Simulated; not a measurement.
# TaAl5: one candidate of a structure search

Where does this trial cell of TaAl5 go when cell and atoms are let free?

Computed with an electronic-structure code (DFT PBE, scalar-relativistic, plane waves, PAW, unless a step's input says otherwise).

## 1. Starting point

The structure is cubic, space group F-43m (No. 216). Conventional cell: a = 7.162 Å, b = 7.162 Å, c = 7.162 Å, α = 90.00°, β = 90.00°, γ = 90.00°. Ta (site symmetry -43m) is surrounded by 16 Al at 2.97 to 3.10 Å. Al (site symmetry 3m) has 6 Al at 2.53 Å as nearest neighbours. Al (site symmetry -43m) is surrounded by 12 Al at 2.97 Å and 4 Ta at 3.10 Å.

As a file:

```xyz
6
Lattice="0.0000 3.5812 3.5812 3.5812 0.0000 3.5812 3.5812 3.5812 0.0000" Properties=species:S:1:pos:R:3 pbc="T T T"
Ta    0.0000    0.0000    0.0000
Al    4.4766    4.4766    2.6859
Al    4.4766    2.6859    4.4766
Al    2.6859    4.4766    4.4766
Al    2.6859    2.6859    2.6859
Al    5.3719    5.3719    5.3719
```

Recipe of the guess: species swapped into a database cell of LuCu5 (F-43m, No. 216), with Ta on the Lu sites and Al on the Cu sites. The dimensions are guesses.

## 2. A first look at the guess

The input, input.yaml:

```yaml
crystal:
  lattice:
    - [0.0, 3.58124711, 3.58124711]
    - [3.58124711, 0.0, 3.58124711]
    - [3.58124711, 3.58124711, 0.0]
  atoms:
    - { symbol: Ta, position: [0.0, 0.0, 0.0] }
    - { symbol: Al, position: [0.375, 0.375, 0.875] }
    - { symbol: Al, position: [0.375, 0.875, 0.375] }
    - { symbol: Al, position: [0.875, 0.375, 0.375] }
    - { symbol: Al, position: [0.375, 0.375, 0.375] }
    - { symbol: Al, position: [0.75, 0.75, 0.75] }
basis:
  ecutwfc: 420
kpoints:
  mp_grid: { grid: [4, 4, 4] }
hamiltonian:
  xc: pbe
scf:
  occupations: { method: gaussian, width: 0.1 }
  lower_state_search: "off"
output:
  forces: true
  stress: true
  eigenvalues: true
```

On the command line:

```bash
> dft run input.yaml --threads 1 --pin off --max-ram 2560MiB --backend cpu --events-out ev --progress --plain --runs-dir out
```

Standard output, cut to the lines that bear on the results:

```text
Warning: RAYON_NUM_THREADS=1 ignored (pool sized by the plan → 1); use --threads N
[...]
Pseudopotentials: kind: paw
Pseudopotential: Ta, paw, valence charge 13, recommended cutoff 420 eV (normal), Ta.paw
Pseudopotential: Al, paw, valence charge 3, recommended cutoff 420 eV (normal), Al.paw
Functional definition: PBE
[...]
Crystal: 6 atoms, lattice volume = 91.861 Å³
Basis set: ecut = 420 eV, 1807 PW (Γ), exchange–correlation on 72×72×72 points (8 copies of the dense FFT grid, shifted against one another)
Bands: 20, of which v1, the nominal top of the filled ones, is band 14 counted from 1 (13 counted from 0)
Symmetry: 24 space group operations
Space group: F-43m (ITA 216), of the structure as read, at distance tolerance 4.5e-5 Å
k-points: 8 of 64 (time reversal used)
[...]
SCF iter   1: F=—  HF=-12620.152930 eV  |F-HF|=—  |Δ(HF+E_count)|=         —  Δρ=2.43e-3  dr2=4.20e-3  ethr=1.77e-3  ⟨swp⟩=6.1  Hψ=899  notcnv=0
[...]
SCF iter   6: F=-12620.153069 eV  HF=-12620.153069 eV  |F-HF|=6.94e-9  |Δ(HF+E_count)|=   7.01e-8  Δρ=3.17e-6  dr2=1.21e-8  ethr=3.57e-10  ⟨swp⟩=5.1  Hψ=568  notcnv=0
[...]
SCF converged after 6 iterations
Free energy (F): -12620.153069 eV
[...]
E sigma→0 (E₀):  -12620.148799 eV
Entropy (-TS):   -0.008541 eV (-1.424 meV/atom)
Fermi energy:    10.613558 eV
[...]
--- Forces (eV/Å), atoms counted from 1 ---
  atom   1  Ta    -0.00000000     0.00000000    -0.00000000
  atom   2  Al     0.10373241     0.10373241    -0.10373241
  atom   3  Al     0.10373241    -0.10373241     0.10373241
  atom   4  Al    -0.10373241     0.10373241     0.10373241
  atom   5  Al    -0.10373241    -0.10373241    -0.10373241
  atom   6  Al     0.00000000    -0.00000000     0.00000000
[...]
--- Stress (GPa, compression-positive) ---
        6.715837       0.000000      -0.000000
       -0.000000       6.715837       0.000000
       -0.000000       0.000000       6.715837
  P = ⅓ Tr σ = 6.7158 GPa (67.158 kbar)
--- Band table (eV; the first three rows and the last of 8) ---
  k-point 0: bands = ["-56.8278", "-23.3224", "-23.3224", "-23.3224", "-0.4731", "6.1360", "6.8763", "6.8763", "6.8763", "8.3785", "8.6629", "8.6629", "8.6748", "8.6748", "8.6748", "11.9617", "11.9617", "11.9617", "14.5037"]
[...]
```

Run time: 2.9 s. Hardware: 1 thread of Intel Xeon at 2.50GHz (Skylake/Cascade Lake), shared host; peak memory 0.33 GiB.

The probe gives pressure 6.7 GPa, largest force 0.18 eV/Å, gap on this mesh none (metal). A guess like this is first relaxed loosely on the coarse mesh.

## 3. Rough relaxation on the coarse mesh

input.yaml, as its differences from that of step 2:

```diff
@@ -25 +25,6 @@
   eigenvalues: true
+relax:
+  adjacent_minimum: "off"
+  f_tol: 0.04
+  max_steps: 70
+  cell: { stress_tol: 0.4 }
```

On the command line:

```bash
> dft run input.yaml --threads 1 --pin off --max-ram 2560MiB --backend cpu --events-out ev --progress --plain --runs-dir out
```

Standard output:

```text
Warning: RAYON_NUM_THREADS=1 ignored (pool sized by the plan → 1); use --threads N
Engine: dft, x86_64-unknown-linux-gnu
[... 4 set-up lines as earlier in the session ...]
  parameter kappa = 0.804
  parameter beta = 0.06672455060314922
  exchange = pbe_x(kappa = kappa, mu = beta*pi^2/3)
  correlation = pbe_c(beta = beta)
Crystal: 6 atoms, lattice volume = 91.861 Å³
Basis set: ecut = 420 eV, 1807 PW (Γ), exchange–correlation on 72×72×72 points (8 copies of the dense FFT grid, shifted against one another)
Bands: 20, of which v1, the nominal top of the filled ones, is band 14 counted from 1 (13 counted from 0)
[... 2 set-up lines as earlier in the session ...]
k-points: 8 of 64 (time reversal used)
Non-local potential: Ta, projectors of the file, l = 0: 3, l = 1: 2, l = 2: 2, l = 3: 1
Non-local potential: Al, projectors of the file, l = 0: 2, l = 1: 2, l = 2: 1
PAW form: soft (Blöchl's): semilocal exchange-correlation on the pseudo side does not see the compensation charge
PAW one-centre angular grid: Ta, 590 points (default); XC on 64 Gauss nodes
PAW one-centre angular grid: Al, 110 points (default); XC on 64 Gauss nodes
Initial density: superposition of atomic densities (neutral atoms: chi_scale 0, normalization atom), corrected by the library's trained network
Initial wavefunctions: pseudopotential atomic-orbital guess
Functional: x = pbe(κ = 0.804, μ = 0.2195149727645171), c = pbe(β = 0.06672455060314922)
SCF iter   1: F=—  HF=-12620.152930 eV  |F-HF|=—  |Δ(HF+E_count)|=         —  Δρ=2.43e-3  dr2=4.20e-3  ethr=1.77e-3  ⟨swp⟩=6.1  Hψ=899  notcnv=0
preconditioner: auto → none  [insulator: Δε(μ)=0.137 eV  Ē_g=6.532 eV  σ=0.100 eV  W_gap=0.66  n_scr=14 (ndim 8)  ℏωp=17.3 eV  f_vac=0.000  D(μ)=1.75/eV (n_scr^D=14)  ε∞_Penn≈8.0]
SCF iter   2: F=—  HF=-12620.152923 eV  |F-HF|=—  |Δ(HF+E_count)|=   7.33e-6  Δρ=1.16e-3  dr2=8.71e-4  ethr=1.50e-5  ⟨swp⟩=2.1  Hψ=315  notcnv=0
SCF iter   3: F=—  HF=-12620.153141 eV  |F-HF|=—  |Δ(HF+E_count)|=   2.18e-4  Δρ=1.88e-4  dr2=6.78e-5  ethr=3.11e-6  ⟨swp⟩=2.0  Hψ=189  notcnv=0
SCF iter   4: F=—  HF=-12620.153069 eV  |F-HF|=—  |Δ(HF+E_count)|=   7.25e-5  Δρ=5.10e-5  dr2=1.81e-6  ethr=2.42e-7  ⟨swp⟩=2.8  Hψ=230  notcnv=0
SCF iter   5: F=—  HF=-12620.153069 eV  |F-HF|=—  |Δ(HF+E_count)|=   7.45e-7  Δρ=1.44e-5  dr2=3.91e-7  ethr=6.46e-9  ⟨swp⟩=2.0  Hψ=226  notcnv=0
SCF iter   6: F=-12620.153069 eV  HF=-12620.153069 eV  |F-HF|=6.86e-9  |Δ(HF+E_count)|=   7.02e-8  Δρ=3.17e-6  dr2=1.21e-8  ethr=3.57e-10  ⟨swp⟩=7.8  Hψ=676  notcnv=0
SCF 1 converged in 6 iterations: F = -12620.153069 eV  dr2 = 1.21e-8
relax step   1: F+E_penalty+E_count = -12620.15306918 eV  Δ(F+E_penalty+E_count) = +0.000e0 eV  max|allowed force component| = 1.037e-1 eV/Å  Δτ_max = 0.0000 Å  P = +6.716 GPa  Ω = 91.861 Å³  (6 SCF iters, dr2 threshold 1.00e-7 eV, accepted)
Crystal: 6 atoms, lattice volume = 97.510 Å³
Basis set: ecut = 420 eV, 1917 PW (Γ), exchange–correlation on 72×72×72 points (8 copies of the dense FFT grid, shifted against one another)
Initial density: handed on by an earlier stage of this run
Initial wavefunctions: those handed on with the density
iter 1 solved again at ethr=5.71e-5 eV; its pass at ethr=3.10e-3 eV (dr2=1.60e-2 eV) is discarded
SCF iter   1: F=—  HF=-12620.258735 eV  |F-HF|=—  |Δ(HF+E_count)|=         —  Δρ=2.67e-3  dr2=1.55e-2  ethr=5.71e-5  ⟨swp⟩=1.0  Hψ=1049  notcnv=0
preconditioner: auto → Kerker (q_TF=auto, 2.216 Å⁻¹)  [metal: Δε(μ)=0.020 eV  Ē_g=6.243 eV  σ=0.100 eV  W_gap=0.11  n_scr=14 (ndim 8)  ℏωp=16.8 eV  f_vac=0.000  D(μ)=2.18/eV (n_scr^D=14)]
SCF iter   2: F=—  HF=-12620.253941 eV  |F-HF|=—  |Δ(HF+E_count)|=   4.79e-3  Δρ=1.45e-3  dr2=3.69e-3  ethr=5.52e-5  ⟨swp⟩=1.8  Hψ=175  notcnv=0
SCF iter   3: F=—  HF=-12620.252158 eV  |F-HF|=—  |Δ(HF+E_count)|=   1.78e-3  Δρ=5.45e-4  dr2=6.94e-4  ethr=1.32e-5  ⟨swp⟩=2.4  Hψ=228  notcnv=0
SCF iter   4: F=—  HF=-12620.251996 eV  |F-HF|=—  |Δ(HF+E_count)|=   1.62e-4  Δρ=1.38e-4  dr2=2.15e-5  ethr=2.48e-6  ⟨swp⟩=2.5  Hψ=220  notcnv=0
SCF iter   5: F=—  HF=-12620.251925 eV  |F-HF|=—  |Δ(HF+E_count)|=   7.12e-5  Δρ=1.51e-5  dr2=2.30e-7  ethr=2.14e-9  ⟨swp⟩=4.2  Hψ=822  notcnv=0
SCF iter   6: F=-12620.251925 eV  HF=-12620.251925 eV  |F-HF|=5.15e-9  |Δ(HF+E_count)|=   1.02e-7  Δρ=2.10e-6  dr2=8.01e-9  ethr=8.23e-10  ⟨swp⟩=2.0  Hψ=503  notcnv=0
SCF 2 converged in 6 iterations: F = -12620.251925 eV  dr2 = 8.01e-9
relax step   2: F+E_penalty+E_count = -12620.25192462 eV  Δ(F+E_penalty+E_count) = -9.886e-2 eV  max|allowed force component| = 2.884e-2 eV/Å  Δτ_max = 0.0044 Å  P = -0.724 GPa  Ω = 97.510 Å³  energy of the carried Pulay correction = -1.993e-3 eV  (6 SCF iters, dr2 threshold 6.00e-7 eV, accepted)
Crystal: 6 atoms, lattice volume = 96.939 Å³
iter 1 solved again at ethr=6.58e-7 eV; its pass at ethr=3.10e-3 eV (dr2=1.84e-4 eV) is discarded
SCF iter   1: F=—  HF=-12620.253806 eV  |F-HF|=—  |Δ(HF+E_count)|=         —  Δρ=2.71e-4  dr2=1.98e-4  ethr=6.58e-7  ⟨swp⟩=2.0  Hψ=914  notcnv=0
preconditioner: auto → Kerker (q_TF=auto, 2.218 Å⁻¹)  [metal: Δε(μ)=0.055 eV  Ē_g=6.266 eV  σ=0.100 eV  W_gap=0.30  n_scr=14 (ndim 8)  ℏωp=16.9 eV  f_vac=0.000  D(μ)=2.12/eV (n_scr^D=14)]
SCF iter   2: F=—  HF=-12620.253687 eV  |F-HF|=—  |Δ(HF+E_count)|=   1.19e-4  Δρ=1.47e-4  dr2=4.73e-5  ethr=6.58e-7  ⟨swp⟩=1.5  Hψ=165  notcnv=0
SCF iter   3: F=—  HF=-12620.253666 eV  |F-HF|=—  |Δ(HF+E_count)|=   2.04e-5  Δρ=5.90e-5  dr2=9.55e-6  ethr=1.69e-7  ⟨swp⟩=2.2  Hψ=217  notcnv=0
SCF iter   4: F=-12620.253664 eV  HF=-12620.253664 eV  |F-HF|=1.68e-7  |Δ(HF+E_count)|=   2.07e-6  Δρ=1.35e-5  dr2=2.18e-7  ethr=2.14e-9  ⟨swp⟩=3.5  Hψ=662  notcnv=0
SCF 3 converged in 4 iterations: F = -12620.253664 eV  dr2 = 2.18e-7
relax step   3: F+E_penalty+E_count = -12620.25366398 eV  Δ(F+E_penalty+E_count) = -1.739e-3 eV  max|allowed force component| = 9.774e-3 eV/Å  Δτ_max = 0.0009 Å  P = -0.067 GPa  Ω = 96.939 Å³  energy of the carried Pulay correction = -1.797e-3 eV  (4 SCF iters, dr2 threshold 6.00e-7 eV, accepted)
Initial wavefunctions: pseudopotential atomic-orbital guess (no wavefunctions were taken with the density)
iter 1 solved again at ethr=3.47e-7 eV; its pass at ethr=3.10e-3 eV (dr2=9.73e-5 eV) is discarded
SCF iter   1: F=—  HF=-12620.255954 eV  |F-HF|=—  |Δ(HF+E_count)|=         —  Δρ=1.83e-4  dr2=1.31e-6  ethr=3.47e-7  ⟨swp⟩=2.8  Hψ=1234  notcnv=0
preconditioner: auto → Kerker (q_TF=auto, 2.218 Å⁻¹)  [metal: Δε(μ)=0.053 eV  Ē_g=6.267 eV  σ=0.100 eV  W_gap=0.29  n_scr=14 (ndim 8)  ℏωp=16.9 eV  f_vac=0.000  D(μ)=2.13/eV (n_scr^D=14)]
SCF iter   2: F=—  HF=-12620.255930 eV  |F-HF|=—  |Δ(HF+E_count)|=   2.43e-5  Δρ=9.30e-5  dr2=3.26e-7  ethr=4.69e-9  ⟨swp⟩=2.2  Hψ=212  notcnv=0
SCF iter   3: F=—  HF=-12620.255944 eV  |F-HF|=—  |Δ(HF+E_count)|=   1.38e-5  Δρ=5.14e-6  dr2=2.27e-8  ethr=1.16e-9  ⟨swp⟩=2.0  Hψ=265  notcnv=0
SCF iter   4: F=-12620.255944 eV  HF=-12620.255944 eV  |F-HF|=1.92e-9  |Δ(HF+E_count)|=   1.50e-8  Δρ=1.79e-6  dr2=1.83e-9  ethr=1.37e-11  ⟨swp⟩=5.0  Hψ=633  notcnv=0
SCF 4 converged in 4 iterations: F = -12620.255944 eV  dr2 = 1.83e-9
relax step   4: F+E_penalty+E_count = -12620.25594405 eV  Δ(F+E_penalty+E_count) = -2.280e-3 eV  max|allowed force component| = 9.766e-3 eV/Å  Δτ_max = 0.0000 Å  P = -0.031 GPa  Ω = 96.939 Å³  stress off target by 3.14e-2 GPa  SCF on the basis re-selected at this cell (its energy is not comparable with the rows above)  (4 SCF iters)
basis re-selected at this cell: Δ(F+E_penalty+E_count) = -2.280e-3 eV, ΔP = +0.036 GPa vs the last step (what re-selecting the basis moved, of the pressure what is left beyond the Pulay correction that the steps carried, after the strain that the cell walked since its last selection, with what the two solves' SCF thresholds leave and, on support functions, any second-order correction that the steps lacked; it is no measure of the basis error at this ecutwfc). This SCF's stress stands 3.14e-2 GPa from its target on what of the cell is left free (relax.cell.stress_tol is 4.00e-1 GPa) and its largest allowed force component is 9.77e-3 eV/Å (relax.f_tol is 4.00e-2 eV/Å): within both
SCF converged after 4 iterations
Free energy (F): -12620.255944 eV
Harris-Foulkes:  -12620.255944 eV  (|F-HF|=1.92e-9)
Internal energy: -12620.245279 eV  (E = F + TS)
E sigma→0 (E₀):  -12620.250612 eV
Entropy (-TS):   -0.010665 eV (-1.777 meV/atom)
Fermi energy:    9.931443 eV
--- Per-component energies (eV) ---
  E_band       = -136.007729
  E_kinetic    = 482.088951
  E_local      = -1013.019251  (includes V_loc(G=0)·N_el)
  E_nonlocal   = 65.877180
  E_hartree    = 405.487587
  E_xc         = -418.302346
  E_vxc        = -350.332240  (∫ρ·V_xc dr)
  E_paw        = -10733.834545  (= ΣΔE_a)
  E_vpaw       = -131.597188  (= ΣTr[D̂ρ^β])
  E_aug_tail   = 0.000144  (compensation charges beyond the density's cutoff)
  E_ewald      = -1408.542999
  E_smearing   = -0.010665  (= −TS)
  E_closure    = -0.000000  (closes the sum)
  Σ components = -12620.255944   (vs F -12620.255944, Δ=0.00e0)
--- Forces (eV/Å), atoms counted from 1 ---
  atom   1  Ta     0.00000000     0.00000000     0.00000000
  atom   2  Al     0.00976558     0.00976558    -0.00976558
  atom   3  Al     0.00976558    -0.00976558     0.00976558
  atom   4  Al    -0.00976558     0.00976558     0.00976558
  atom   5  Al    -0.00976558    -0.00976558    -0.00976558
  atom   6  Al    -0.00000000    -0.00000000    -0.00000000
  max |Σ_I F_I| component: 9.48e-17 eV/Å
--- Stress (GPa, compression-positive) ---
       -0.031352      -0.000000      -0.000000
       -0.000000      -0.031352      -0.000000
       -0.000000      -0.000000      -0.031352
  P = ⅓ Tr σ = -0.0314 GPa (-0.314 kbar)
--- Band table (eV; the first three rows and the last of 8) ---
  k-point 0: bands = ["-57.7072", "-24.1713", "-24.1713", "-24.1713", "-0.8057", "5.5938", "6.3640", "6.3640", "6.3640", "7.7020", "8.0301", "8.0301", "8.0301", "8.1061", "8.1061", "11.2393", "11.2393", "11.2393", "13.4516", "14.0031"]
  k-point 1: bands = ["-57.7072", "-24.1724", "-24.1714", "-24.1714", "-0.2756", "3.6966", "5.6255", "6.1705", "6.1705", "7.4121", "7.4121", "8.4712", "9.2075", "9.2075", "9.4584", "11.2444", "11.4650", "11.4650", "13.9787", "13.9787"]
  k-point 2: bands = ["-57.7072", "-24.1735", "-24.1716", "-24.1716", "0.9214", "1.7246", "5.3900", "5.9120", "5.9120", "7.5507", "7.5507", "7.7828", "9.3285", "9.3285", "11.3599", "12.5688", "12.5688", "12.7174", "13.3991", "13.3991"]
  k-point 7: bands = ["-57.7072", "-24.1728", "-24.1727", "-24.1721", "1.9540", "2.0316", "3.2548", "3.8286", "7.3262", "7.5746", "8.1083", "8.2119", "9.9071", "10.0710", "11.0836", "12.3442", "12.5158", "13.2540", "13.2877", "13.7142"]
--- Relaxed structure (3 steps of the walk, 3 accepted, 1 SCFs on fresh bases) ---
  F+E_penalty+E_count = -12620.25594405 eV   max|allowed force component| = 9.766e-3 eV/Å   (the final SCF, on the basis selected at the relaxed cell)
  cell:  # Å, volume = 96.9388 Å³
    - [8.662132455922502e-34, 3.6460494296297212, 3.6460494296297212]
    - [3.6460494296297212, 1.0190744065791179e-34, 3.6460494296297212]
    - [3.6460494296297212, 3.6460494296297212, 5.6049092361851485e-34]
  atoms:
    - { symbol: Ta, position: [-5.045738440563711e-21, -1.5290830515496316e-33, 2.0182953762261457e-20] }
    - { symbol: Al, position: [0.3745725649043013, 0.3745725649043013, 0.8762823052870963] }
    - { symbol: Al, position: [0.3745725649043013, 0.8762823052870963, 0.37457256490430124] }
    - { symbol: Al, position: [0.8762823052870963, 0.3745725649043013, 0.37457256490430124] }
    - { symbol: Al, position: [0.3745725649043013, 0.3745725649043013, 0.3745725649043013] }
    - { symbol: Al, position: [0.7500000000000001, 0.7500000000000001, 0.7500000000000001] }
```

Wall time 14 s (1 thread of Intel Xeon at 2.50GHz (Skylake/Cascade Lake), shared host); peak memory 0.34 GiB.

Step by step:

```
step  energy from step 1 (eV/cell)  largest force component (eV/Å)  pressure (GPa)  volume (Å³)
   1                        0.0000                          0.1037            6.72        91.86
   2                       -0.0989                          0.0288           -0.72        97.51
   3                       -0.1006                          0.0098           -0.07        96.94
   4                       -0.1029                          0.0098           -0.03        96.94
```

Step 1 is the start. Step 4 repeats the geometry before it on a plane-wave basis chosen anew for that cell, so its energy need not be comparable with the rows above.

Lengths and angles in the start's conventional setting:

|  | before | after | change |
| --- | --- | --- | --- |
| a (Å) | 7.162 | 7.292 | +1.8 % |
| b (Å) | 7.162 | 7.292 | +1.8 % |
| c (Å) | 7.162 | 7.292 | +1.8 % |
| volume (Å³/atom) | 15.31 | 16.16 | +5.5 % |
| shortest distance (Å) | 2.532 | 2.569 | +1.5 % |
| space group (0.01 Å) | F-43m | F-43m | same |

The run keeps the 24 symmetry operations of the start, so it could not have lowered the symmetry.

(Part 1 of 2 ends here.)
